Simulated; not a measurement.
# Ga3B: structure types compared, part 2 of 3

2 trial structures of Ga3B are relaxed, then compared.

DFT PBE, scalar-relativistic, plane waves, PAW. Earlier steps stand in the parts before.

## 6. The relaxation (candidate B)

input.yaml

```yaml
crystal:
  lattice:
    - [0.0, 3.2337212093, 3.2337212093]
    - [3.2337212093, 0.0, 3.2337212093]
    - [3.2337212093, 3.2337212093, 0.0]
  atoms:
    - { symbol: Ga, position: [0.5, 0.5, 0.5] }
    - { symbol: Ga, position: [0.25, 0.25, 0.25] }
    - { symbol: Ga, position: [0.75, 0.75, 0.75] }
    - { symbol: B, position: [0.0, 0.0, 0.0] }
basis:
  ecutwfc: 420
kpoints:
  mp_grid: { grid: [12, 12, 12] }
hamiltonian:
  xc: pbe
scf:
  occupations: { method: gaussian, width: 0.1 }
output:
  forces: true
  stress: true
  eigenvalues: true
relax:
  adjacent_minimum: "off"
  f_tol: 0.01
  max_steps: 80
  cell: { stress_tol: 0.05 }
```

On the command line:

```
$ dft run input.yaml --threads 1 --pin off --max-ram 2560MiB --backend cpu --events-out ev --progress --plain --runs-dir out
```

Output:

```text
Warning: RAYON_NUM_THREADS=1 ignored (pool sized by the plan → 1); use --threads N
Engine: dft, x86_64-unknown-linux-gnu
Pseudopotentials: kind: paw
Pseudopotential: Ga, paw, valence charge 13, recommended cutoff 420 eV (normal), Ga.paw
Pseudopotential: B, paw, valence charge 3, recommended cutoff 420 eV (normal), B.paw
Functional definition: PBE
  parameter kappa = 0.804
  parameter beta = 0.06672455060314922
  exchange = pbe_x(kappa = kappa, mu = beta*pi^2/3)
  correlation = pbe_c(beta = beta)
Crystal: 4 atoms, lattice volume = 67.630 Å³
Basis set: ecut = 420 eV, 1363 PW (Γ), exchange–correlation on 64×64×64 points (8 copies of the dense FFT grid, shifted against one another)
Bands: 26, of which v1, the nominal top of the filled ones, is band 21 counted from 1 (20 counted from 0)
Symmetry: 48 space group operations
Space group: Fm-3m (ITA 225), of the structure as read, at distance tolerance 4.1e-5 Å
k-points: 72 of 1728
Non-local potential: Ga, projectors of the file, l = 0: 2, l = 1: 2, l = 2: 3, l = 3: 1
Non-local potential: B, projectors of the file, l = 0: 2, l = 1: 2, l = 2: 1
PAW form: soft (Blöchl's): semilocal exchange-correlation on the pseudo side does not see the compensation charge
PAW one-centre angular grid: Ga, 590 points (default); XC on 64 Gauss nodes
PAW one-centre angular grid: B, 110 points (default); XC on 64 Gauss nodes
Initial density: superposition of atomic densities (neutral atoms: chi_scale 0, normalization atom), corrected by the library's trained network
Initial wavefunctions: pseudopotential atomic-orbital guess
Functional: x = pbe(κ = 0.804, μ = 0.2195149727645171), c = pbe(β = 0.06672455060314922)
SCF iter   1: F=—  HF=-11501.866556 eV  |F-HF|=—  |Δ(HF+E_count)|=         —  Δρ=1.40e-3  dr2=9.68e-4  ethr=1.77e-3  ⟨swp⟩=5.2  Hψ=7076  notcnv=0
preconditioner: auto → Kerker (q_TF=auto, 2.520 Å⁻¹)  [metal: Δε(μ)=0.014 eV  Ē_g=14.547 eV  σ=0.100 eV  W_gap=0.08  n_scr=14 (ndim 8)  ℏωp=29.3 eV  f_vac=0.000  D(μ)=1.97/eV (n_scr^D=14)]
SCF iter   2: F=—  HF=-11501.865637 eV  |F-HF|=—  |Δ(HF+E_count)|=   9.20e-4  Δρ=5.04e-4  dr2=2.34e-4  ethr=2.31e-6  ⟨swp⟩=2.0  Hψ=3843  notcnv=0
SCF iter   3: F=—  HF=-11501.865620 eV  |F-HF|=—  |Δ(HF+E_count)|=   1.73e-5  Δρ=3.42e-4  dr2=7.45e-5  ethr=5.58e-7  ⟨swp⟩=2.0  Hψ=3229  notcnv=0
SCF iter   4: F=—  HF=-11501.865650 eV  |F-HF|=—  |Δ(HF+E_count)|=   3.07e-5  Δρ=2.00e-4  dr2=2.68e-5  ethr=1.77e-7  ⟨swp⟩=1.1  Hψ=1839  notcnv=0
SCF iter   5: F=—  HF=-11501.865656 eV  |F-HF|=—  |Δ(HF+E_count)|=   5.73e-6  Δρ=7.88e-5  dr2=2.40e-6  ethr=6.37e-8  ⟨swp⟩=2.0  Hψ=3191  notcnv=0
SCF iter   6: F=—  HF=-11501.865655 eV  |F-HF|=—  |Δ(HF+E_count)|=   9.73e-7  Δρ=2.73e-5  dr2=2.51e-7  ethr=5.73e-9  ⟨swp⟩=2.0  Hψ=3004  notcnv=0
SCF iter   7: F=-11501.865655 eV  HF=-11501.865655 eV  |F-HF|=1.90e-9  |Δ(HF+E_count)|=   3.33e-8  Δρ=2.89e-6  dr2=5.19e-9  ethr=2.38e-10  ⟨swp⟩=5.7  Hψ=7591  notcnv=0
SCF 1 converged in 7 iterations: F = -11501.865655 eV  dr2 = 5.19e-9
relax step   1: F+E_penalty+E_count = -11501.86565498 eV  Δ(F+E_penalty+E_count) = +0.000e0 eV  max|allowed force component| = 9.252e-18 eV/Å  Δτ_max = 0.0000 Å  P = -3.597 GPa  Ω = 67.630 Å³  (7 SCF iters, dr2 threshold 1.00e-7 eV, accepted)
Crystal: 4 atoms, lattice volume = 62.079 Å³
Basis set: ecut = 420 eV, 1243 PW (Γ), exchange–correlation on 64×64×64 points (8 copies of the dense FFT grid, shifted against one another)
Initial density: handed on by an earlier stage of this run
Initial wavefunctions: those handed on with the density
iter 1 solved again at ethr=3.93e-5 eV; its pass at ethr=3.10e-3 eV (dr2=1.65e-2 eV) is discarded
SCF iter   1: F=—  HF=-11501.917844 eV  |F-HF|=—  |Δ(HF+E_count)|=         —  Δρ=3.58e-3  dr2=1.67e-2  ethr=3.93e-5  ⟨swp⟩=1.0  Hψ=9427  notcnv=0
preconditioner: auto → Kerker (q_TF=auto, 2.556 Å⁻¹)  [metal: Δε(μ)=0.024 eV  Ē_g=14.765 eV  σ=0.100 eV  W_gap=0.13  n_scr=14 (ndim 8)  ℏωp=30.5 eV  f_vac=0.000  D(μ)=1.94/eV (n_scr^D=14)]
SCF iter   2: F=—  HF=-11501.914078 eV  |F-HF|=—  |Δ(HF+E_count)|=   3.77e-3  Δρ=1.70e-3  dr2=3.04e-3  ethr=3.93e-5  ⟨swp⟩=1.9  Hψ=2080  notcnv=0
SCF iter   3: F=—  HF=-11501.913257 eV  |F-HF|=—  |Δ(HF+E_count)|=   8.21e-4  Δρ=7.02e-4  dr2=3.77e-4  ethr=7.24e-6  ⟨swp⟩=3.0  Hψ=3423  notcnv=0
SCF iter   4: F=—  HF=-11501.913111 eV  |F-HF|=—  |Δ(HF+E_count)|=   1.45e-4  Δρ=3.39e-4  dr2=5.93e-5  ethr=8.98e-7  ⟨swp⟩=2.0  Hψ=3303  notcnv=0
SCF iter   5: F=—  HF=-11501.913104 eV  |F-HF|=—  |Δ(HF+E_count)|=   7.27e-6  Δρ=6.69e-5  dr2=1.31e-6  ethr=1.41e-7  ⟨swp⟩=2.0  Hψ=3372  notcnv=0
SCF iter   6: F=-11501.913104 eV  HF=-11501.913104 eV  |F-HF|=2.86e-7  |Δ(HF+E_count)|=   2.24e-7  Δρ=1.37e-5  dr2=7.83e-8  ethr=9.52e-10  ⟨swp⟩=5.0  Hψ=8278  notcnv=0
SCF 2 converged in 6 iterations: F = -11501.913104 eV  dr2 = 7.83e-8
relax step   2: F+E_penalty+E_count = -11501.91310388 eV  Δ(F+E_penalty+E_count) = -4.745e-2 eV  max|allowed force component| = 3.990e-17 eV/Å  Δτ_max = 0.0000 Å  P = +1.421 GPa  Ω = 62.079 Å³  energy of the carried Pulay correction = +2.312e-3 eV  (6 SCF iters, dr2 threshold 4.00e-7 eV, accepted)
Crystal: 4 atoms, lattice volume = 63.556 Å³
iter 1 solved again at ethr=3.58e-6 eV; its pass at ethr=3.10e-3 eV (dr2=1.50e-3 eV) is discarded
SCF iter   1: F=—  HF=-11501.918488 eV  |F-HF|=—  |Δ(HF+E_count)|=         —  Δρ=1.05e-3  dr2=1.50e-3  ethr=3.58e-6  ⟨swp⟩=1.0  Hψ=9432  notcnv=0
preconditioner: auto → Kerker (q_TF=auto, 2.546 Å⁻¹)  [metal: Δε(μ)=0.021 eV  Ē_g=14.785 eV  σ=0.100 eV  W_gap=0.12  n_scr=14 (ndim 8)  ℏωp=30.2 eV  f_vac=0.000  D(μ)=1.93/eV (n_scr^D=14)]
SCF iter   2: F=—  HF=-11501.918157 eV  |F-HF|=—  |Δ(HF+E_count)|=   3.31e-4  Δρ=4.96e-4  dr2=2.74e-4  ethr=3.56e-6  ⟨swp⟩=1.8  Hψ=1992  notcnv=0
SCF iter   3: F=—  HF=-11501.918086 eV  |F-HF|=—  |Δ(HF+E_count)|=   7.03e-5  Δρ=2.03e-4  dr2=3.20e-5  ethr=6.52e-7  ⟨swp⟩=3.0  Hψ=3422  notcnv=0
SCF iter   4: F=—  HF=-11501.918074 eV  |F-HF|=—  |Δ(HF+E_count)|=   1.27e-5  Δρ=9.86e-5  dr2=5.29e-6  ethr=7.61e-8  ⟨swp⟩=2.0  Hψ=3256  notcnv=0
SCF iter   5: F=-11501.918073 eV  HF=-11501.918073 eV  |F-HF|=7.11e-9  |Δ(HF+E_count)|=   7.06e-7  Δρ=2.01e-5  dr2=1.19e-7  ethr=9.52e-10  ⟨swp⟩=2.9  Hψ=7743  notcnv=0
SCF 3 converged in 5 iterations: F = -11501.918073 eV  dr2 = 1.19e-7
relax step   3: F+E_penalty+E_count = -11501.91807303 eV  Δ(F+E_penalty+E_count) = -4.969e-3 eV  max|allowed force component| = 4.221e-17 eV/Å  Δτ_max = 0.0000 Å  P = -0.172 GPa  Ω = 63.556 Å³  energy of the carried Pulay correction = +1.677e-3 eV  (5 SCF iters, dr2 threshold 4.00e-7 eV, accepted)
Crystal: 4 atoms, lattice volume = 63.393 Å³
iter 1 solved again at ethr=4.49e-8 eV; its pass at ethr=3.10e-3 eV (dr2=1.88e-5 eV) is discarded
SCF iter   1: F=—  HF=-11501.918235 eV  |F-HF|=—  |Δ(HF+E_count)|=         —  Δρ=1.13e-4  dr2=1.72e-5  ethr=4.49e-8  ⟨swp⟩=2.0  Hψ=8614  notcnv=0
preconditioner: auto → Kerker (q_TF=auto, 2.547 Å⁻¹)  [metal: Δε(μ)=0.027 eV  Ē_g=14.768 eV  σ=0.100 eV  W_gap=0.15  n_scr=14 (ndim 8)  ℏωp=30.2 eV  f_vac=0.000  D(μ)=1.92/eV (n_scr^D=14)]
SCF iter   2: F=—  HF=-11501.918234 eV  |F-HF|=—  |Δ(HF+E_count)|=   1.53e-6  Δρ=5.06e-5  dr2=3.07e-6  ethr=4.09e-8  ⟨swp⟩=1.8  Hψ=1983  notcnv=0
SCF iter   3: F=—  HF=-11501.918233 eV  |F-HF|=—  |Δ(HF+E_count)|=   8.94e-7  Δρ=2.11e-5  dr2=3.16e-7  ethr=7.32e-9  ⟨swp⟩=2.9  Hψ=3416  notcnv=0
SCF iter   4: F=-11501.918233 eV  HF=-11501.918233 eV  |F-HF|=1.71e-8  |Δ(HF+E_count)|=   1.32e-7  Δρ=9.26e-6  dr2=4.57e-8  ethr=1.76e-10  ⟨swp⟩=4.0  Hψ=6712  notcnv=0
SCF 4 converged in 4 iterations: F = -11501.918233 eV  dr2 = 4.57e-8
relax step   4: F+E_penalty+E_count = -11501.91823273 eV  Δ(F+E_penalty+E_count) = -1.597e-4 eV  max|allowed force component| = 1.417e-17 eV/Å  Δτ_max = 0.0000 Å  P = -0.006 GPa  Ω = 63.393 Å³  energy of the carried Pulay correction = +1.747e-3 eV  (4 SCF iters, dr2 threshold 7.39e-8 eV, accepted)
Basis set: ecut = 420 eV, 1243 PW (Γ), exchange–correlation on 60×60×60 points (8 copies of the dense FFT grid, shifted against one another)
Initial wavefunctions: pseudopotential atomic-orbital guess (no wavefunctions were taken with the density)
iter 1 solved again at ethr=9.64e-8 eV; its pass at ethr=3.10e-3 eV (dr2=4.05e-5 eV) is discarded
SCF iter   1: F=—  HF=-11501.916474 eV  |F-HF|=—  |Δ(HF+E_count)|=         —  Δρ=8.99e-5  dr2=1.89e-6  ethr=9.64e-8  ⟨swp⟩=2.8  Hψ=11378  notcnv=0
preconditioner: auto → Kerker (q_TF=auto, 2.547 Å⁻¹)  [metal: Δε(μ)=0.026 eV  Ē_g=14.770 eV  σ=0.100 eV  W_gap=0.15  n_scr=14 (ndim 8)  ℏωp=30.2 eV  f_vac=0.000  D(μ)=1.92/eV (n_scr^D=14)]
SCF iter   2: F=—  HF=-11501.916477 eV  |F-HF|=—  |Δ(HF+E_count)|=   2.86e-6  Δρ=9.60e-5  dr2=2.89e-6  ethr=4.50e-9  ⟨swp⟩=2.0  Hψ=3377  notcnv=0
SCF iter   3: F=—  HF=-11501.916477 eV  |F-HF|=—  |Δ(HF+E_count)|=   1.46e-7  Δρ=2.96e-5  dr2=3.00e-7  ethr=4.50e-9  ⟨swp⟩=2.0  Hψ=3287  notcnv=0
SCF iter   4: F=—  HF=-11501.916477 eV  |F-HF|=—  |Δ(HF+E_count)|=   2.74e-7  Δρ=4.77e-6  dr2=1.30e-8  ethr=7.15e-10  ⟨swp⟩=2.0  Hψ=3385  notcnv=0
SCF iter   5: F=—  HF=-11501.916477 eV  |F-HF|=—  |Δ(HF+E_count)|=   2.36e-8  Δρ=1.24e-6  dr2=6.96e-10  ethr=3.10e-11  ⟨swp⟩=2.0  Hψ=3379  notcnv=0
SCF iter   6: F=—  HF=-11501.916477 eV  |F-HF|=—  |Δ(HF+E_count)|=  1.09e-10  Δρ=6.21e-7  dr2=1.55e-10  ethr=1.66e-12  ⟨swp⟩=2.0  Hψ=3394  notcnv=0
SCF iter   7: F=-11501.916477 eV  HF=-11501.916477 eV  |F-HF|=0.00e0  |Δ(HF+E_count)|=  2.11e-10  Δρ=1.57e-7  dr2=1.15e-11  ethr=1.00e-12  ⟨swp⟩=4.8  Hψ=7321  notcnv=0
SCF 5 converged in 7 iterations: F = -11501.916477 eV  dr2 = 1.15e-11
relax step   5: F+E_penalty+E_count = -11501.91647695 eV  Δ(F+E_penalty+E_count) = +1.756e-3 eV  max|allowed force component| = 1.706e-17 eV/Å  Δτ_max = 0.0000 Å  P = -0.007 GPa  Ω = 63.393 Å³  stress off target by 7.32e-3 GPa  SCF on the basis re-selected at this cell (its energy is not comparable with the rows above)  (7 SCF iters)
basis re-selected at this cell: Δ(F+E_penalty+E_count) = +1.756e-3 eV, ΔP = -0.001 GPa vs the last step (what re-selecting the basis moved, of the pressure what is left beyond the Pulay correction that the steps carried, after the strain that the cell walked since its last selection, with what the two solves' SCF thresholds leave and, on support functions, any second-order correction that the steps lacked; it is no measure of the basis error at this ecutwfc). The dense FFT grid was sized anew with the basis: this SCF ran on 30×30×30 points, the steps before it on 32×32×32, so part of this shift can come from that change (see relax.cell in the input reference). This SCF's stress stands 7.32e-3 GPa from its target on what of the cell is left free (relax.cell.stress_tol is 5.00e-2 GPa) and its largest allowed force component is 1.71e-17 eV/Å (relax.f_tol is 1.00e-2 eV/Å): within both
SCF converged after 7 iterations
Free energy (F): -11501.916477 eV
Harris-Foulkes:  -11501.916477 eV  (|F-HF|=0.00e0)
Internal energy: -11501.906882 eV  (E = F + TS)
E sigma→0 (E₀):  -11501.911679 eV
Entropy (-TS):   -0.009595 eV (-2.399 meV/atom)
Fermi energy:    9.867172 eV
--- Per-component energies (eV) ---
  E_band       = -87.372920
  E_kinetic    = 382.095438
  E_local      = -5532.311283  (includes V_loc(G=0)·N_el)
  E_nonlocal   = 1282.123151
  E_hartree    = 2605.310288
  E_xc         = -237.790178
  E_vxc        = -209.369602  (∫ρ·V_xc dr)
  E_paw        = -6035.612698  (= ΣΔE_a)
  E_vpaw       = -1220.531029  (= ΣTr[D̂ρ^β])
  E_aug_tail   = -0.000333  (compensation charges beyond the density's cutoff)
  E_ewald      = -3965.721268
  E_smearing   = -0.009595  (= −TS)
  E_closure    = -0.000000  (closes the sum)
  Σ components = -11501.916477   (vs F -11501.916477, Δ=0.00e0)
--- Forces (eV/Å), atoms counted from 1 ---
  atom   1  Ga     0.00000000    -0.00000000    -0.00000000
  atom   2  Ga     0.00000000    -0.00000000    -0.00000000
  atom   3  Ga    -0.00000000     0.00000000     0.00000000
  atom   4  B     -0.00000000     0.00000000     0.00000000
  max |Σ_I F_I| component: 7.23e-18 eV/Å
--- Stress (GPa, compression-positive) ---
       -0.007320       0.000000      -0.000000
       -0.000000      -0.007320      -0.000000
       -0.000000      -0.000000      -0.007320
  P = ⅓ Tr σ = -0.0073 GPa (-0.073 kbar)
--- Band table (eV; the first three rows and the last of 72) ---
  k-point 0: bands = ["-5.2322", "-5.2322", "-5.2002", "-5.2002", "-5.2002", "-5.0520", "-5.0520", "-5.0520", "-4.9152", "-4.9152", "-4.8381", "-4.8381", "-4.8353", "-4.8353", "-4.8353", "-1.8620", "7.3599", "8.6278", "9.3135", "9.3135", "9.3135", "10.1132", "10.1132", "10.1132", "11.5132", "11.5132"]
  k-point 1: bands = ["-5.2277", "-5.2277", "-5.2054", "-5.2039", "-5.2039", "-5.0468", "-5.0468", "-5.0402", "-4.9159", "-4.9159", "-4.8479", "-4.8479", "-4.8434", "-4.8295", "-4.8295", "-1.7847", "7.0020", "7.9969", "9.0491", "9.0491", "9.2597", "10.4547", "10.4547", "10.6797", "11.3665", "11.3665"]
  k-point 2: bands = ["-5.2167", "-5.2167", "-5.2149", "-5.2114", "-5.2114", "-5.0331", "-5.0331", "-5.0119", "-4.9183", "-4.9183", "-4.8662", "-4.8626", "-4.8626", "-4.8260", "-4.8260", "-1.5520", "5.8282", "7.4908", "8.6976", "8.6976", "9.7892", "9.8937", "10.5424", "10.5424", "11.5552", "11.5552"]
  k-point 71: bands = ["-5.2439", "-5.2395", "-5.2395", "-5.1691", "-5.1166", "-5.0064", "-5.0064", "-4.9999", "-4.9429", "-4.9302", "-4.9070", "-4.9070", "-4.8565", "-4.8565", "-4.7908", "2.7096", "2.8708", "2.8708", "2.8717", "9.7449", "9.8078", "10.3650", "10.3650", "14.3208", "14.3208", "17.1278"]
--- Relaxed structure (4 steps of the walk, 4 accepted, 1 SCFs on fresh bases) ---
  F+E_penalty+E_count = -11501.91647695 eV   max|allowed force component| = 1.706e-17 eV/Å   (the final SCF, on the basis selected at the relaxed cell)
  cell:  # Å, volume = 63.3934 Å³
    - [6.750714274327427e-34, 3.16473915607164, 3.1647391560716396]
    - [3.16473915607164, -1.366131259394207e-33, 3.1647391560716396]
    - [3.16473915607164, 3.16473915607164, -8.18444132783854e-34]
  atoms:
    - { symbol: Ga, position: [0.5, 0.5, 0.5] }
    - { symbol: Ga, position: [0.25, 0.25, 0.25] }
    - { symbol: Ga, position: [0.75, 0.75, 0.75] }
    - { symbol: B, position: [3.65121459369441e-33, -2.572395313349109e-33, -2.6409584001066994e-33] }
```

Run time: 57 s. Hardware: 1 thread of Intel Xeon Platinum 8259CL at 2.50GHz (Skylake/Cascade Lake), shared host; peak memory 0.47 GiB.

Relaxation path:

| step | E - E(step 1) (eV/cell) | largest force component (eV/Å) | pressure (GPa) | volume (Å³) |
| --- | --- | --- | --- | --- |
| 1 | 0.0000 | 0.0000 | -3.60 | 67.63 |
| 2 | -0.0474 | 0.0000 | 1.42 | 62.08 |
| 3 | -0.0524 | 0.0000 | -0.17 | 63.56 |
| 4 | -0.0526 | 0.0000 | -0.01 | 63.39 |
| 5 | -0.0508 | 0.0000 | -0.01 | 63.39 |

Step 1 is the start. Step 5 repeats the geometry before it on a plane-wave basis chosen anew for that cell, so its energy need not be comparable with the rows above.

Lengths and angles in the start's conventional setting:

|  | before | after | change |
| --- | --- | --- | --- |
| a (Å) | 6.467 | 6.329 | -2.1 % |
| b (Å) | 6.467 | 6.329 | -2.1 % |
| c (Å) | 6.467 | 6.329 | -2.1 % |
| volume (Å³/atom) | 16.91 | 15.85 | -6.3 % |
| shortest distance (Å) | 2.800 | 2.741 | -2.1 % |
| space group (0.01 Å) | Fm-3m | Fm-3m | same |

Forces and stress were held to the start's 48 operations: a distortion of lower symmetry was not tested.

## 7. Variant: dr2_threshold 1.0e-09

input.yaml

```yaml
crystal:
  lattice:
    - [0.0, 3.1647391561, 3.1647391561]
    - [3.1647391561, 0.0, 3.1647391561]
    - [3.1647391561, 3.1647391561, 0.0]
  atoms:
    - { symbol: Ga, position: [0.5, 0.5, 0.5] }
    - { symbol: Ga, position: [0.25, 0.25, 0.25] }
    - { symbol: Ga, position: [0.75, 0.75, 0.75] }
    - { symbol: B, position: [0.0, 0.0, 0.0] }
basis:
  ecutwfc: 420
kpoints:
  mp_grid: { grid: [12, 12, 12] }
hamiltonian:
  xc: pbe
scf:
  occupations: { method: gaussian, width: 0.1 }
  convergence: { dr2_threshold: 1.0e-09 }
output:
  forces: true
  eigenvalues: true
  stress: true
```

On the command line:

```
$ dft run input.yaml --threads 1 --pin off --max-ram 2560MiB --backend cpu --events-out ev --progress --plain --runs-dir out
```

Output, cut to the lines that bear on the results:

```text
Warning: output.stress: scf.convergence.dr2_threshold = 1e-9 eV is looser than the 4e-10 eV advised for a printed stress (1e-10 eV for each atom of the cell: 4). What an SCF threshold leaves in a stress goes as its square root, and in the free energy as the threshold itself, and one [...]
Warning: RAYON_NUM_THREADS=1 ignored (pool sized by the plan → 1); use --threads N
[...]
[... 3 set-up lines as earlier in the session ...]
[...]
E sigma→0 (E₀):  -11501.911679 eV
Entropy (-TS):   -0.009595 eV (-2.399 meV/atom)
Fermi energy:    9.867176 eV
[...]
--- Forces (eV/Å), atoms counted from 1 ---
  atom   1  Ga     0.00000000    -0.00000000    -0.00000000
  atom   2  Ga    -0.00000000     0.00000000    -0.00000000
  atom   3  Ga    -0.00000000     0.00000000    -0.00000000
  atom   4  B     -0.00000000     0.00000000     0.00000000
[...]
--- Stress (GPa, compression-positive) ---
       -0.007335      -0.000000       0.000000
        0.000000      -0.007335       0.000000
       -0.000000      -0.000000      -0.007335
  P = ⅓ Tr σ = -0.0073 GPa (-0.073 kbar)
--- Band table (eV; the first three rows and the last of 72) ---
[... band rows left out ...]
[...]
```

Run time: 9.7 s. Hardware: 1 thread of Intel Xeon Platinum 8259CL at 2.50GHz (Skylake/Cascade Lake), shared host; peak memory 0.45 GiB.

| run | ending | energy change | pressure (GPa) | gap (eV) | force (eV/Å) | cycles | time |
| --- | --- | --- | --- | --- | --- | --- | --- |
| step 6 | converged | 0 | 0.0 | 0.00 | 0.00 | - | 57 s |
| variant | converged | 0.0 meV/atom | 0.0 | 0.00 | 0.00 | 8 | 9.7 s |

Same state: the changed convergence setting leaves the energy within 0.5 meV/atom.

## 8. Second relaxation (candidate B)

Changes to input.yaml since step 6:

```diff
@@ -2,5 +2,5 @@
   lattice:
-    - [0.0, 3.2337212093, 3.2337212093]
-    - [3.2337212093, 0.0, 3.2337212093]
-    - [3.2337212093, 3.2337212093, 0.0]
+    - [0.0, 3.1647391561, 3.1647391561]
+    - [3.1647391561, 0.0, 3.1647391561]
+    - [3.1647391561, 3.1647391561, 0.0]
   atoms:
```

On the command line:

```
$ dft run input.yaml --threads 1 --pin off --max-ram 2560MiB --backend cpu --events-out ev --progress --plain --runs-dir out
```

Output, cut to the lines that bear on the results:

```text
Warning: RAYON_NUM_THREADS=1 ignored (pool sized by the plan → 1); use --threads N
[...]
[... 4 set-up lines as earlier in the session ...]
[...]
Crystal: 4 atoms, lattice volume = 63.393 Å³
[...]
  cell:  # Å, volume = 63.3934 Å³
    - [0.0, 3.1647391561, 3.1647391561]
    - [3.1647391561, 0.0, 3.1647391561]
    - [3.1647391561, 3.1647391561, 0.0]
  atoms:
    - { symbol: Ga, position: [0.49999999999999994, 0.49999999999999994, 0.49999999999999994] }
    - { symbol: Ga, position: [0.24999999999999997, 0.24999999999999997, 0.24999999999999997] }
    - { symbol: Ga, position: [0.75, 0.75, 0.75] }
    - { symbol: B, position: [0.0, 0.0, 0.0] }
```

Run time: 19 s. Hardware: 1 thread of Intel Xeon Platinum 8259CL at 2.50GHz (Skylake/Cascade Lake), shared host; peak memory 0.46 GiB.

The steps of the relaxation:

```csv
step,energy from step 1 (eV/cell),largest force component (eV/Å),pressure (GPa),volume (Å³)
1,0.0000,0.0000,-0.01,63.39
2,0.0000,0.0000,-0.01,63.39
```

Step 1 is the start. Step 2 repeats the geometry before it on a plane-wave basis chosen anew for that cell, so its energy need not be comparable with the rows above.

Lengths and angles in the start's conventional setting:

|  | before | after | change |
| --- | --- | --- | --- |
| a (Å) | 6.329 | 6.329 | 0.0 % |
| b (Å) | 6.329 | 6.329 | 0.0 % |
| c (Å) | 6.329 | 6.329 | 0.0 % |
| volume (Å³/atom) | 15.85 | 15.85 | 0.0 % |
| shortest distance (Å) | 2.741 | 2.741 | 0.0 % |
| space group (0.01 Å) | Fm-3m | Fm-3m | same |

Forces and stress were held to the start's 48 operations: a distortion of lower symmetry was not tested.

## 9. Reference for the rattle test (candidate B)

input.yaml

```yaml
crystal:
  lattice:
    - [0.0, -3.1647391561, -3.1647391561]
    - [-3.1647391561, 0.0, -3.1647391561]
    - [3.1647391561, 3.1647391561, -6.3294783122]
  atoms:
    - { symbol: Ga, position: [0.25, 0.25, 0.25] }
    - { symbol: Ga, position: [0.75, 0.75, 0.75] }
    - { symbol: Ga, position: [0.625, 0.625, 0.125] }
    - { symbol: Ga, position: [0.125, 0.125, 0.625] }
    - { symbol: Ga, position: [0.875, 0.875, 0.375] }
    - { symbol: Ga, position: [0.375, 0.375, 0.875] }
    - { symbol: B, position: [0.0, 0.0, 0.0] }
    - { symbol: B, position: [0.5, 0.5, 0.5] }
basis:
  ecutwfc: 420
kpoints:
  mp_grid: { grid: [6, 6, 6] }
hamiltonian:
  xc: pbe
scf:
  occupations: { method: gaussian, width: 0.1 }
output:
  forces: true
  stress: true
  eigenvalues: true
```

On the command line:

```
$ dft run input.yaml --threads 1 --pin off --max-ram 2560MiB --backend cpu --events-out ev --progress --plain --runs-dir out
```

Output, cut to the lines that bear on the results:

```text
[...]
SCF converged after 8 iterations
Free energy (F): -23003.887257 eV
[...]
E sigma→0 (E₀):  -23003.876208 eV
Entropy (-TS):   -0.022100 eV (-2.762 meV/atom)
Fermi energy:    9.806757 eV
[...]
--- Forces (eV/Å), atoms counted from 1 ---
  atom   1  Ga     0.00000000     0.00000000     0.00000000
  atom   2  Ga     0.00000000     0.00000000     0.00000000
  atom   3  Ga     0.00795199     0.00795199    -0.00795199
[...]
  atom   5  Ga    -0.00795199    -0.00795199     0.00795199
  atom   6  Ga    -0.00795199    -0.00795199     0.00795199
  atom   7  B      0.00000000    -0.00000000     0.00000000
  atom   8  B      0.00000000    -0.00000000     0.00000000
[...]
--- Stress (GPa, compression-positive) ---
        0.182827      -1.383794       1.383794
       -1.383794       0.182827       1.383794
        1.383794       1.383794       0.182827
  P = ⅓ Tr σ = 0.1828 GPa (1.828 kbar)
--- Band table (eV; the first three rows and the last of 32) ---
[...]
```

Run time: 16 s. Hardware: 1 thread of Intel Xeon Platinum 8259CL at 2.50GHz (Skylake/Cascade Lake), shared host; peak memory 0.52 GiB.

The cell is 2 times the relaxed one, so that distortions of longer period can show.

[end of part 2 of 3]
